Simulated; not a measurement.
# CASCI(10,10)/6-311+G(d,p) run of BH3O3 (boric acid)

Aim: the vertical singlet–triplet gap of BH3O3 (boric acid) at CASCI(10,10)/6-311+G**, from 2 runs. 

The calculation is run with an electronic-structure code.

### 1 The structure to begin with

The species is BH3O3 (7 atoms), typed as a singlet with charge 0. As SMILES, `OB(O)O`. The coordinates come from a PBE0-D4/def2-TZVP relaxation.

Bond lengths: O1–B2 1.367 Å, B2–O3 1.360 Å, B2–O4 1.376 Å, O1–H5 0.957 Å, O3–H6 0.959 Å, O4–H7 0.957 Å. Angles: O1–B2–O3 116.5°, O1–B2–O4 125.2°, O3–B2–O4 118.3°, B2–O1–H5 115.3°, B2–O3–H6 111.6°, B2–O4–H7 115.8°.

### 2 Energy and gradient at CASCI(10,10)/6-311+G(d,p)

Contents of input.yaml:

```yaml
crystal:
  periodic: [false, false, false]
  atoms:
    - {symbol: O, position_ang: [-1.109700, 0.802600, 0.321900]}
    - {symbol: B, position_ang: [-0.012200, -0.006800, 0.228700]}
    - {symbol: O, position_ang: [0.501200, -0.469300, 1.400100]}
    - {symbol: O, position_ang: [0.600700, -0.381300, -0.945400]}
    - {symbol: H, position_ang: [-1.457400, 1.118600, -0.511500]}
    - {symbol: H, position_ang: [1.266800, -1.028200, 1.254500]}
    - {symbol: H, position_ang: [0.210500, -0.035700, -1.748300]}
basis:
  gaussian:
    orbitals: 6-311+G_st__st_.json
correlation:
  active_space: {window: {electrons: 10, orbitals: 10}, fixed_orbitals: true}
  electrons: all
output: {forces: true}
```

The basis set 6-311+G** is read from a file made from the Basis Set Exchange's data (not shown).

On the command line:

```sh
$ dft run input.yaml --threads 1 --pin off --max-ram 2610MiB --events-out events.jsonl --progress --plain --runs-dir runs
```

Output:

```text
Warning: RAYON_NUM_THREADS=1 ignored (pool sized by the plan → 1); use --threads N
Functional definition: HF
  name "HF"
  exchange = exact_x
  correlation = 0
855 factors; integrals over basis functions are off by at most 1.3e-3 eV
mean field evaluation 1: about -6832.4885 eV, gradient 5.3e1 eV
mean field evaluation 2: about -6832.4906 eV, gradient 5.3e1 eV
mean field evaluation 4: about -6837.2986 eV, gradient 2.8e0 eV
mean field evaluation 8: about -6837.3252 eV, gradient 1.2e-4 eV
mean field -6837.32521175 eV, -251.2670670264 hartree, gradient 1.9e-6 eV, S^2 0.000000; 0 other end points of the search recorded, 0 dependent functions left out
reference -6837.32521175 eV, -251.2670670264 hartree; 16, 16 occupied and 90, 90 virtual orbitals, 855 factors
state -6837.32791097 eV, -251.2671662208 hartree
the calculation of the forces begins
Total energy: -6837.32791097 eV, -251.2671662208 hartree
Atom 0 at    -1.109700     0.802600     0.321900 Å, force     0.046131     0.045721    -1.160454 eV/Å
Atom 1 at    -0.012200    -0.006800     0.228700 Å, force     0.012759    -0.032647     0.340311 eV/Å
Atom 2 at     0.501200    -0.469300     1.400100 Å, force     0.730675    -0.495848    -0.682564 eV/Å
Atom 3 at     0.600700    -0.381300    -0.945400 Å, force    -0.761594     0.599946    -0.488214 eV/Å
Atom 4 at    -1.457400     1.118600    -0.511500 Å, force     0.323496    -0.304953     0.933375 eV/Å
Atom 5 at     1.266800    -1.028200     1.254500 Å, force    -0.820229     0.593977     0.223675 eV/Å
Atom 6 at     0.210500    -0.035700    -1.748300 Å, force     0.468762    -0.406197     0.833871 eV/Å
Dipole moment:    -0.001531     0.049563    -0.700184 e Å
```

Run time: 2.4 s. Hardware: 1 thread of Arm Neoverse V2, shared host; peak memory 0.18 GiB.

### 3 The triplet

Edit input.yaml of step 2 so:

```diff
@@ -13,2 +13,5 @@
     orbitals: 6-311+G_st__st_.json
+magnetization:
+  spin_polarized: false
+  initial_magnetization: 2
 correlation:
```

The basis set 6-311+G** is read from a file made from the Basis Set Exchange's data (not shown).

On the command line:

```sh
$ dft run input.yaml --threads 1 --pin off --max-ram 2610MiB --events-out events.jsonl --progress --plain --runs-dir runs
```

Output:

```text
Warning: RAYON_NUM_THREADS=1 ignored (pool sized by the plan → 1); use --threads N
Functional definition: HF
  name "HF"
  exchange = exact_x
  correlation = 0
855 factors; integrals over basis functions are off by at most 1.3e-3 eV
mean field evaluation 1: about -6824.8647 eV, gradient 4.1e1 eV
mean field evaluation 2: about -6824.8670 eV, gradient 4.1e1 eV
mean field evaluation 4: about -6828.9758 eV, gradient 7.2e0 eV
mean field evaluation 8: about -6829.7315 eV, gradient 1.6e0 eV
mean field evaluation 16: about -6829.8489 eV, gradient 1.7e-4 eV
mean field evaluation 32: about -6829.8486 eV, gradient 7.2e-2 eV
mean field evaluation 64: about -6830.1330 eV, gradient 6.7e-2 eV
mean field evaluation 96: about -6830.2420 eV, gradient 5.6e-1 eV
mean field -6830.24806472 eV, -251.0069866699 hartree, gradient 1.6e-6 eV, S^2 2.000000; 13 other end points of the search recorded, 0 dependent functions left out
reference -6830.24806472 eV, -251.0069866699 hartree; 17, 15 occupied and 89, 91 virtual orbitals, 855 factors
state -6830.25969405 eV, -251.0074140401 hartree
the calculation of the forces begins
Total energy: -6830.25969405 eV, -251.0074140401 hartree
Atom 0 at    -1.109700     0.802600     0.321900 Å, force    -1.637970     0.938100     4.045956 eV/Å
Atom 1 at    -0.012200    -0.006800     0.228700 Å, force     5.835430    -4.277013    -0.876188 eV/Å
Atom 2 at     0.501200    -0.469300     1.400100 Å, force    -0.394705     0.380119    -1.253029 eV/Å
Atom 3 at     0.600700    -0.381300    -0.945400 Å, force    -1.585885     1.083050     1.389218 eV/Å
Atom 4 at    -1.457400     1.118600    -0.511500 Å, force    -1.681799     1.514900    -3.833557 eV/Å
Atom 5 at     1.266800    -1.028200     1.254500 Å, force    -0.655811     0.477077     0.146685 eV/Å
Atom 6 at     0.210500    -0.035700    -1.748300 Å, force     0.120739    -0.116234     0.380915 eV/Å
Dipole moment:     0.414902    -0.335430     0.392062 e Å
```

Run time: 11 s. Hardware: 1 thread of Arm Neoverse V2, shared host; peak memory 0.26 GiB.

### 4 Outcome

Level: CASCI(10,10)/6-311+G**.

| quantity | value |
| --- | --- |
| singlet: total energy | -251.26717 Eh |
| singlet: dipole moment (correlated density) | 3.37 D |
| singlet: largest force on an atom | 1.162 eV/Å |
| triplet: total energy | -251.00741 Eh |
| triplet: dipole moment (correlated density) | 3.18 D |
| triplet: largest force on an atom | 7.288 eV/Å |
| vertical energy of the triplet above the singlet | 7.068 eV |

At this shape the triplet lies 7.07 eV (682 kJ/mol) above the singlet. The largest force (singlet) is 1.16 eV/Å: the shape isn't a stationary point for this species at this level.
